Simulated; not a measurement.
# [C4H6CrS4]+ (SMILES CC1[S][Cr+]2([S]C(C)=[S]->2)<-[S]=1), step by step, part 2 of 2

The steps go on from the part before.

### 3 Vibrational wavenumbers at UHF/STO-3G (run 2)

Input file job.yaml:

```yaml
crystal:
  periodic: [false, false, false]
  atoms:
    - {symbol: Cr, position_ang: [0.000090, 0.014321, -0.000297]}
    - {symbol: S, position_ang: [-1.788751, -0.251552, -1.421311]}
    - {symbol: C, position_ang: [-2.700171, 0.013376, -0.009759]}
    - {symbol: C, position_ang: [-4.223912, 0.002976, -0.030674]}
    - {symbol: S, position_ang: [-1.815645, 0.277843, 1.400922]}
    - {symbol: H, position_ang: [-4.633478, 0.267653, 0.939877]}
    - {symbol: H, position_ang: [-4.569531, -0.993064, -0.308289]}
    - {symbol: H, position_ang: [-4.584705, 0.702095, -0.784080]}
    - {symbol: S, position_ang: [1.789760, 0.283018, 1.420721]}
    - {symbol: C, position_ang: [2.700423, 0.016361, 0.010380]}
    - {symbol: C, position_ang: [4.223899, -0.004967, 0.033350]}
    - {symbol: S, position_ang: [1.815187, -0.248196, -1.401185]}
    - {symbol: H, position_ang: [4.632514, 0.147732, -0.961869]}
    - {symbol: H, position_ang: [4.548994, -0.980733, 0.398324]}
    - {symbol: H, position_ang: [4.605306, 0.753166, 0.713889]}
basis:
  gaussian:
    orbitals: STO-3G
total_charge: 1
magnetization:
  spin_polarized: true
  initial_magnetization: 3
hamiltonian:
  xc: hf
phonons:
  temperatures: {t_min: 298.15, t_max: 298.15, t_step: 1}
```

Command:

```
$ dft run job.yaml --threads 8 --pin off --max-ram 17400MiB --events-out events.jsonl --progress --plain --runs-dir runs
```

The program printed:

```text
Warning: RAYON_NUM_THREADS=8 ignored (pool sized by the plan → 8); use --threads N
[... 4 set-up lines as earlier in the session ...]
1142 factors; integrals over basis functions are off by at most 6.3e-5 eV
mean field evaluation 1: about -74990.0919 eV, gradient 7.9e1 eV
mean field evaluation 2: about -74990.4030 eV, gradient 7.9e1 eV
mean field evaluation 4: about -75013.7448 eV, gradient 6.2e1 eV
mean field evaluation 8: about -75046.4649 eV, gradient 1.2e1 eV
mean field evaluation 16: about -75051.9479 eV, gradient 6.2e-1 eV
mean field evaluation 32: about -75056.4036 eV, gradient 4.2e-2 eV
mean field evaluation 64: about -75056.2215 eV, gradient 7.4e-1 eV
mean field evaluation 96: about -75056.2864 eV, gradient 3.4e-1 eV
mean field evaluation 128: about -75056.2921 eV, gradient 3.4e-1 eV
mean field evaluation 160: about -75055.7534 eV, gradient 7.8e-1 eV
mean field evaluation 192: about -75047.5816 eV, gradient 2.2e0 eV
mean field evaluation 224: about -75055.7896 eV, gradient 5.9e-1 eV
mean field evaluation 256: about -75056.3206 eV, gradient 1.6e0 eV
mean field evaluation 288: about -75055.8956 eV, gradient 2.3e0 eV
mean field evaluation 320: about -75055.4615 eV, gradient 1.6e0 eV
mean field evaluation 352: about -75026.3875 eV, gradient 4.8e1 eV
mean field evaluation 384: about -75052.7598 eV, gradient 1.6e0 eV
mean field -75056.41021198 eV, -2758.2722002283 hartree, gradient 1.8e-6 eV, S^2 3.811417; 6 other end points of the search recorded, 0 dependent functions left out
[... 4 lines left out ...]
mean field -75056.41008752 eV, -2758.2721956544 hartree, gradient 2.2e-6 eV, S^2 3.811418; 0 other end points of the search recorded, 0 dependent functions left out
[... 4 lines left out ...]
mean field -75056.41008281 eV, -2758.2721954813 hartree, gradient 2.0e-6 eV, S^2 3.811418; 0 other end points of the search recorded, 0 dependent functions left out
[... 5 lines left out ...]
mean field -75056.41019836 eV, -2758.2721997275 hartree, gradient 2.5e-6 eV, S^2 3.811417; 0 other end points of the search recorded, 0 dependent functions left out
[... 4 lines left out ...]
mean field -75056.41019319 eV, -2758.2721995377 hartree, gradient 3.1e-6 eV, S^2 3.811417; 0 other end points of the search recorded, 0 dependent functions left out
[... 4 lines left out ...]
mean field -75056.41012529 eV, -2758.2721970424 hartree, gradient 2.7e-6 eV, S^2 3.811418; 0 other end points of the search recorded, 0 dependent functions left out
[... 4 lines left out ...]
mean field -75056.41012597 eV, -2758.2721970672 hartree, gradient 2.9e-6 eV, S^2 3.811417; 0 other end points of the search recorded, 0 dependent functions left out
[... 4 lines left out ...]
mean field -75056.41015046 eV, -2758.2721979674 hartree, gradient 2.4e-6 eV, S^2 3.811334; 0 other end points of the search recorded, 0 dependent functions left out
[... 5 lines left out ...]
mean field -75056.41015131 eV, -2758.2721979986 hartree, gradient 2.5e-6 eV, S^2 3.811500; 0 other end points of the search recorded, 0 dependent functions left out
[... 4 lines left out ...]
mean field -75056.41020226 eV, -2758.2721998709 hartree, gradient 1.9e-6 eV, S^2 3.811413; 0 other end points of the search recorded, 0 dependent functions left out
[... 4 lines left out ...]
mean field -75056.41020197 eV, -2758.2721998603 hartree, gradient 1.9e-6 eV, S^2 3.811420; 0 other end points of the search recorded, 0 dependent functions left out
[... 4 lines left out ...]
mean field -75056.41009717 eV, -2758.2721960089 hartree, gradient 2.2e-6 eV, S^2 3.811399; 0 other end points of the search recorded, 0 dependent functions left out
[... 5 lines left out ...]
mean field -75056.41009100 eV, -2758.2721957822 hartree, gradient 2.6e-6 eV, S^2 3.811436; 0 other end points of the search recorded, 0 dependent functions left out
[... 4 lines left out ...]
mean field -75056.41001121 eV, -2758.2721928499 hartree, gradient 2.8e-6 eV, S^2 3.811421; 0 other end points of the search recorded, 0 dependent functions left out
[... 4 lines left out ...]
mean field -75056.41000629 eV, -2758.2721926694 hartree, gradient 1.9e-6 eV, S^2 3.811412; 0 other end points of the search recorded, 0 dependent functions left out
[... 4 lines left out ...]
mean field -75056.41015624 eV, -2758.2721981796 hartree, gradient 2.3e-6 eV, S^2 3.811413; 0 other end points of the search recorded, 0 dependent functions left out
[... 4 lines left out ...]
mean field -75056.41015379 eV, -2758.2721980896 hartree, gradient 2.2e-6 eV, S^2 3.811420; 0 other end points of the search recorded, 0 dependent functions left out
[... 5 lines left out ...]
mean field -75056.41004615 eV, -2758.2721941340 hartree, gradient 2.9e-6 eV, S^2 3.811395; 0 other end points of the search recorded, 0 dependent functions left out
[... 4 lines left out ...]
mean field -75056.41005114 eV, -2758.2721943173 hartree, gradient 2.6e-6 eV, S^2 3.811441; 0 other end points of the search recorded, 0 dependent functions left out
[... 4 lines left out ...]
mean field -75056.41000966 eV, -2758.2721927931 hartree, gradient 2.8e-6 eV, S^2 3.811415; 0 other end points of the search recorded, 0 dependent functions left out
[... 4 lines left out ...]
mean field -75056.41000918 eV, -2758.2721927756 hartree, gradient 2.0e-6 eV, S^2 3.811418; 0 other end points of the search recorded, 0 dependent functions left out
[... 4 lines left out ...]
mean field -75056.40997445 eV, -2758.2721914993 hartree, gradient 3.0e-6 eV, S^2 3.811414; 0 other end points of the search recorded, 0 dependent functions left out
[... 5 lines left out ...]
mean field -75056.40997296 eV, -2758.2721914444 hartree, gradient 1.6e-6 eV, S^2 3.811419; 0 other end points of the search recorded, 0 dependent functions left out
[... 4 lines left out ...]
mean field -75056.40995053 eV, -2758.2721906202 hartree, gradient 1.5e-6 eV, S^2 3.811414; 0 other end points of the search recorded, 0 dependent functions left out
[... 4 lines left out ...]
mean field -75056.40995038 eV, -2758.2721906146 hartree, gradient 2.9e-6 eV, S^2 3.811419; 0 other end points of the search recorded, 0 dependent functions left out
[... 4 lines left out ...]
mean field -75056.41014766 eV, -2758.2721978643 hartree, gradient 1.8e-6 eV, S^2 3.811374; 0 other end points of the search recorded, 0 dependent functions left out
[... 5 lines left out ...]
mean field -75056.41015041 eV, -2758.2721979656 hartree, gradient 2.2e-6 eV, S^2 3.811460; 0 other end points of the search recorded, 0 dependent functions left out
[... 4 lines left out ...]
mean field -75056.41019970 eV, -2758.2721997768 hartree, gradient 2.9e-6 eV, S^2 3.811420; 0 other end points of the search recorded, 0 dependent functions left out
[... 4 lines left out ...]
mean field -75056.41020345 eV, -2758.2721999146 hartree, gradient 1.9e-6 eV, S^2 3.811414; 0 other end points of the search recorded, 0 dependent functions left out
[... 4 lines left out ...]
mean field -75056.41008933 eV, -2758.2721957209 hartree, gradient 2.0e-6 eV, S^2 3.811432; 0 other end points of the search recorded, 0 dependent functions left out
[... 4 lines left out ...]
mean field -75056.41008932 eV, -2758.2721957205 hartree, gradient 2.1e-6 eV, S^2 3.811403; 0 other end points of the search recorded, 0 dependent functions left out
[... 5 lines left out ...]
mean field -75056.41017272 eV, -2758.2721987854 hartree, gradient 2.8e-6 eV, S^2 3.811416; 0 other end points of the search recorded, 0 dependent functions left out
[... 4 lines left out ...]
mean field -75056.41017182 eV, -2758.2721987523 hartree, gradient 1.9e-6 eV, S^2 3.811418; 0 other end points of the search recorded, 0 dependent functions left out
[... 4 lines left out ...]
mean field -75056.41018444 eV, -2758.2721992162 hartree, gradient 2.5e-6 eV, S^2 3.811417; 0 other end points of the search recorded, 0 dependent functions left out
[... 4 lines left out ...]
mean field -75056.41018424 eV, -2758.2721992089 hartree, gradient 2.6e-6 eV, S^2 3.811416; 0 other end points of the search recorded, 0 dependent functions left out
[... 5 lines left out ...]
mean field -75056.41008997 eV, -2758.2721957443 hartree, gradient 1.9e-6 eV, S^2 3.811417; 0 other end points of the search recorded, 0 dependent functions left out
[... 4 lines left out ...]
mean field -75056.41008973 eV, -2758.2721957356 hartree, gradient 1.9e-6 eV, S^2 3.811417; 0 other end points of the search recorded, 0 dependent functions left out
[... 4 lines left out ...]
mean field -75056.41017885 eV, -2758.2721990105 hartree, gradient 3.0e-6 eV, S^2 3.811415; 0 other end points of the search recorded, 0 dependent functions left out
[... 4 lines left out ...]
mean field -75056.41017888 eV, -2758.2721990117 hartree, gradient 3.1e-6 eV, S^2 3.811418; 0 other end points of the search recorded, 0 dependent functions left out
[... 4 lines left out ...]
mean field -75056.41008858 eV, -2758.2721956933 hartree, gradient 3.2e-6 eV, S^2 3.811418; 0 other end points of the search recorded, 0 dependent functions left out
[... 5 lines left out ...]
mean field -75056.41008978 eV, -2758.2721957375 hartree, gradient 3.2e-6 eV, S^2 3.811415; 0 other end points of the search recorded, 0 dependent functions left out
[... 4 lines left out ...]
mean field -75056.41018557 eV, -2758.2721992578 hartree, gradient 2.9e-6 eV, S^2 3.811419; 0 other end points of the search recorded, 0 dependent functions left out
[... 4 lines left out ...]
mean field -75056.41018405 eV, -2758.2721992018 hartree, gradient 2.4e-6 eV, S^2 3.811415; 0 other end points of the search recorded, 0 dependent functions left out
[... 4 lines left out ...]
mean field -75056.41017753 eV, -2758.2721989621 hartree, gradient 1.5e-6 eV, S^2 3.811416; 0 other end points of the search recorded, 0 dependent functions left out
[... 5 lines left out ...]
mean field -75056.41017736 eV, -2758.2721989559 hartree, gradient 2.8e-6 eV, S^2 3.811418; 0 other end points of the search recorded, 0 dependent functions left out
[... 4 lines left out ...]
mean field -75056.41014075 eV, -2758.2721976106 hartree, gradient 2.9e-6 eV, S^2 3.811417; 0 other end points of the search recorded, 0 dependent functions left out
[... 4 lines left out ...]
mean field -75056.41014210 eV, -2758.2721976601 hartree, gradient 2.5e-6 eV, S^2 3.811416; 0 other end points of the search recorded, 0 dependent functions left out
[... 4 lines left out ...]
mean field -75056.41013224 eV, -2758.2721972977 hartree, gradient 2.4e-6 eV, S^2 3.811419; 0 other end points of the search recorded, 0 dependent functions left out
[... 4 lines left out ...]
mean field -75056.41013305 eV, -2758.2721973275 hartree, gradient 2.2e-6 eV, S^2 3.811414; 0 other end points of the search recorded, 0 dependent functions left out
[... 5 lines left out ...]
mean field -75056.41015073 eV, -2758.2721979772 hartree, gradient 2.4e-6 eV, S^2 3.811501; 0 other end points of the search recorded, 0 dependent functions left out
[... 4 lines left out ...]
mean field -75056.41015099 eV, -2758.2721979869 hartree, gradient 2.5e-6 eV, S^2 3.811333; 0 other end points of the search recorded, 0 dependent functions left out
[... 4 lines left out ...]
mean field -75056.41019973 eV, -2758.2721997780 hartree, gradient 2.0e-6 eV, S^2 3.811420; 0 other end points of the search recorded, 0 dependent functions left out
[... 4 lines left out ...]
mean field -75056.41020432 eV, -2758.2721999466 hartree, gradient 3.0e-6 eV, S^2 3.811413; 0 other end points of the search recorded, 0 dependent functions left out
[... 4 lines left out ...]
mean field -75056.41009185 eV, -2758.2721958137 hartree, gradient 2.8e-6 eV, S^2 3.811435; 0 other end points of the search recorded, 0 dependent functions left out
[... 5 lines left out ...]
mean field -75056.41009582 eV, -2758.2721959595 hartree, gradient 3.1e-6 eV, S^2 3.811400; 0 other end points of the search recorded, 0 dependent functions left out
[... 4 lines left out ...]
mean field -75056.41000522 eV, -2758.2721926299 hartree, gradient 3.0e-6 eV, S^2 3.811412; 0 other end points of the search recorded, 0 dependent functions left out
[... 4 lines left out ...]
mean field -75056.41001230 eV, -2758.2721928901 hartree, gradient 1.7e-6 eV, S^2 3.811422; 0 other end points of the search recorded, 0 dependent functions left out
[... 4 lines left out ...]
mean field -75056.41015639 eV, -2758.2721981852 hartree, gradient 2.6e-6 eV, S^2 3.811424; 0 other end points of the search recorded, 0 dependent functions left out
[... 5 lines left out ...]
mean field -75056.41015360 eV, -2758.2721980828 hartree, gradient 3.2e-6 eV, S^2 3.811409; 0 other end points of the search recorded, 0 dependent functions left out
[... 4 lines left out ...]
mean field -75056.41005065 eV, -2758.2721942994 hartree, gradient 2.2e-6 eV, S^2 3.811443; 0 other end points of the search recorded, 0 dependent functions left out
[... 4 lines left out ...]
mean field -75056.41004681 eV, -2758.2721941581 hartree, gradient 2.7e-6 eV, S^2 3.811393; 0 other end points of the search recorded, 0 dependent functions left out
[... 4 lines left out ...]
mean field -75056.41000849 eV, -2758.2721927502 hartree, gradient 2.5e-6 eV, S^2 3.811418; 0 other end points of the search recorded, 0 dependent functions left out
[... 4 lines left out ...]
mean field -75056.41000985 eV, -2758.2721928001 hartree, gradient 3.1e-6 eV, S^2 3.811415; 0 other end points of the search recorded, 0 dependent functions left out
[... 5 lines left out ...]
mean field -75056.40997295 eV, -2758.2721914441 hartree, gradient 2.9e-6 eV, S^2 3.811410; 0 other end points of the search recorded, 0 dependent functions left out
[... 4 lines left out ...]
mean field -75056.40997551 eV, -2758.2721915382 hartree, gradient 1.6e-6 eV, S^2 3.811423; 0 other end points of the search recorded, 0 dependent functions left out
[... 4 lines left out ...]
mean field -75056.40994922 eV, -2758.2721905719 hartree, gradient 1.5e-6 eV, S^2 3.811417; 0 other end points of the search recorded, 0 dependent functions left out
[... 4 lines left out ...]
mean field -75056.40995112 eV, -2758.2721906418 hartree, gradient 1.5e-6 eV, S^2 3.811416; 0 other end points of the search recorded, 0 dependent functions left out
[... 5 lines left out ...]
mean field -75056.41015000 eV, -2758.2721979504 hartree, gradient 2.9e-6 eV, S^2 3.811460; 0 other end points of the search recorded, 0 dependent functions left out
[... 4 lines left out ...]
mean field -75056.41014824 eV, -2758.2721978858 hartree, gradient 2.1e-6 eV, S^2 3.811374; 0 other end points of the search recorded, 0 dependent functions left out
[... 4 lines left out ...]
mean field -75056.41020137 eV, -2758.2721998381 hartree, gradient 3.1e-6 eV, S^2 3.811414; 0 other end points of the search recorded, 0 dependent functions left out
[... 4 lines left out ...]
mean field -75056.41020184 eV, -2758.2721998557 hartree, gradient 2.9e-6 eV, S^2 3.811420; 0 other end points of the search recorded, 0 dependent functions left out
[... 4 lines left out ...]
mean field -75056.41008940 eV, -2758.2721957236 hartree, gradient 2.9e-6 eV, S^2 3.811402; 0 other end points of the search recorded, 0 dependent functions left out
[... 5 lines left out ...]
mean field -75056.41008995 eV, -2758.2721957435 hartree, gradient 2.1e-6 eV, S^2 3.811433; 0 other end points of the search recorded, 0 dependent functions left out
[... 4 lines left out ...]
mean field -75056.41017231 eV, -2758.2721987704 hartree, gradient 3.2e-6 eV, S^2 3.811418; 0 other end points of the search recorded, 0 dependent functions left out
[... 4 lines left out ...]
mean field -75056.41017282 eV, -2758.2721987889 hartree, gradient 2.2e-6 eV, S^2 3.811415; 0 other end points of the search recorded, 0 dependent functions left out
[... 4 lines left out ...]
mean field -75056.41018905 eV, -2758.2721993857 hartree, gradient 2.1e-6 eV, S^2 3.811418; 0 other end points of the search recorded, 0 dependent functions left out
[... 5 lines left out ...]
mean field -75056.41019018 eV, -2758.2721994272 hartree, gradient 2.8e-6 eV, S^2 3.811415; 0 other end points of the search recorded, 0 dependent functions left out
[... 4 lines left out ...]
mean field -75056.41008507 eV, -2758.2721955641 hartree, gradient 2.8e-6 eV, S^2 3.811417; 0 other end points of the search recorded, 0 dependent functions left out
[... 4 lines left out ...]
mean field -75056.41008511 eV, -2758.2721955660 hartree, gradient 1.9e-6 eV, S^2 3.811416; 0 other end points of the search recorded, 0 dependent functions left out
[... 4 lines left out ...]
mean field -75056.41018046 eV, -2758.2721990698 hartree, gradient 1.5e-6 eV, S^2 3.811419; 0 other end points of the search recorded, 0 dependent functions left out
[... 4 lines left out ...]
mean field -75056.41018076 eV, -2758.2721990808 hartree, gradient 2.8e-6 eV, S^2 3.811414; 0 other end points of the search recorded, 0 dependent functions left out
[... 5 lines left out ...]
mean field -75056.41009525 eV, -2758.2721959384 hartree, gradient 3.2e-6 eV, S^2 3.811418; 0 other end points of the search recorded, 0 dependent functions left out
[... 4 lines left out ...]
mean field -75056.41009367 eV, -2758.2721958803 hartree, gradient 2.9e-6 eV, S^2 3.811415; 0 other end points of the search recorded, 0 dependent functions left out
[... 4 lines left out ...]
mean field -75056.41018001 eV, -2758.2721990535 hartree, gradient 2.8e-6 eV, S^2 3.811415; 0 other end points of the search recorded, 0 dependent functions left out
[... 4 lines left out ...]
mean field -75056.41017851 eV, -2758.2721989983 hartree, gradient 2.8e-6 eV, S^2 3.811418; 0 other end points of the search recorded, 0 dependent functions left out
[... 4 lines left out ...]
mean field -75056.41017543 eV, -2758.2721988849 hartree, gradient 2.8e-6 eV, S^2 3.811417; 0 other end points of the search recorded, 0 dependent functions left out
[... 5 lines left out ...]
mean field -75056.41017521 eV, -2758.2721988770 hartree, gradient 1.5e-6 eV, S^2 3.811417; 0 other end points of the search recorded, 0 dependent functions left out
[... 4 lines left out ...]
mean field -75056.41013182 eV, -2758.2721972824 hartree, gradient 2.5e-6 eV, S^2 3.811417; 0 other end points of the search recorded, 0 dependent functions left out
[... 4 lines left out ...]
mean field -75056.41013052 eV, -2758.2721972344 hartree, gradient 2.7e-6 eV, S^2 3.811416; 0 other end points of the search recorded, 0 dependent functions left out
[... 4 lines left out ...]
mean field -75056.41014257 eV, -2758.2721976773 hartree, gradient 2.0e-6 eV, S^2 3.811415; 0 other end points of the search recorded, 0 dependent functions left out
[... 5 lines left out ...]
mean field -75056.41014305 eV, -2758.2721976949 hartree, gradient 2.4e-6 eV, S^2 3.811418; 0 other end points of the search recorded, 0 dependent functions left out
[... 2 lines left out ...]
WARN: phonons: modes at or below zero, which the zero-point energy, F, S and C_V leave out: 1, the lowest at -24.54 cm⁻¹. A minimum has none, and a first-order saddle one
Total energy: -75056.41021198 eV, -2758.2722002283 hartree
Atom 0 at     0.000090     0.014321    -0.000297 Å, force     0.000942     0.001033    -0.000135 eV/Å
Atom 1 at    -1.788751    -0.251552    -1.421311 Å, force    -0.000173     0.000047     0.001349 eV/Å
Atom 2 at    -2.700171     0.013376    -0.009759 Å, force     0.000861     0.000489    -0.000975 eV/Å
Atom 3 at    -4.223912     0.002976    -0.030674 Å, force     0.000316     0.000122     0.000172 eV/Å
Atom 4 at    -1.815645     0.277843     1.400922 Å, force    -0.000554    -0.000739    -0.000124 eV/Å
Atom 5 at    -4.633478     0.267653     0.939877 Å, force     0.000166     0.000058    -0.000106 eV/Å
Atom 6 at    -4.569531    -0.993064    -0.308289 Å, force    -0.000022    -0.000077     0.000287 eV/Å
Atom 7 at    -4.584705     0.702095    -0.784080 Å, force     0.000018    -0.000298    -0.000117 eV/Å
Atom 8 at     1.789760     0.283018     1.420721 Å, force    -0.000048    -0.000906    -0.000909 eV/Å
Atom 9 at     2.700423     0.016361     0.010380 Å, force    -0.001294     0.000557     0.000749 eV/Å
Atom 10 at     4.223899    -0.004967     0.033350 Å, force    -0.000492    -0.000644    -0.000566 eV/Å
Atom 11 at     1.815187    -0.248196    -1.401185 Å, force     0.000354    -0.000107     0.000016 eV/Å
Atom 12 at     4.632514     0.147732    -0.961869 Å, force    -0.000087    -0.000214     0.000159 eV/Å
Atom 13 at     4.548994    -0.980733     0.398324 Å, force    -0.000044     0.000466     0.000318 eV/Å
Atom 14 at     4.605306     0.753166     0.713889 Å, force     0.000058     0.000214    -0.000119 eV/Å
Dipole moment:     0.000100    -0.022404     0.002178 e Å
Vibrations: -24.54 37.12 43.08 51.28 91.46 114.11 196.32 249.11 291.48 341.70 390.14 441.40 497.19 507.86 509.73 531.76 579.84 692.35 694.97 998.82 1027.07 1187.14 1193.02 1364.48 1380.09 1388.74 1396.67 1683.02 1683.42 1765.91 1768.49 1770.37 1772.15 3557.12 3558.42 3717.25 3717.37 3758.64 3759.16 cm⁻¹, zero-point energy 3.019528 eV
```

Wall time 2.7 min (8 threads of AMD EPYC 7R43 (Zen 3), shared host); peak memory 0.45 GiB.

### 4 What came out

This closing draws on all 2 parts.

```
                                             quantity                 value
           run 1, UHF/STO-3G: total energy at the end        -2758.27220 Eh
run 1, UHF/STO-3G: HOMO energy (highest over α and β)             -11.31 eV
 run 1, UHF/STO-3G: LUMO energy (lowest over α and β)              -0.68 eV
                              run 1, UHF/STO-3G: ⟨S²⟩                 3.811
          run 2, UHF/STO-3G: largest force on an atom            0.002 eV/Å
        run 2, UHF/STO-3G: lowest harmonic wavenumber  25i cm⁻¹ (imaginary)
       run 2, UHF/STO-3G: highest harmonic wavenumber             3759 cm⁻¹
```

**Reading.** The optimisation (run 1, UHF/STO-3G) took 23 steps and changed the energy by -0.448 eV. 1 mode is imaginary (lowest 25i cm⁻¹); so small a value may be numerical noise or a very soft motion. Mulliken charges (run 2, UHF/STO-3G) run from -0.20 on C4 to +0.61 on Cr1; they depend strongly on the basis.
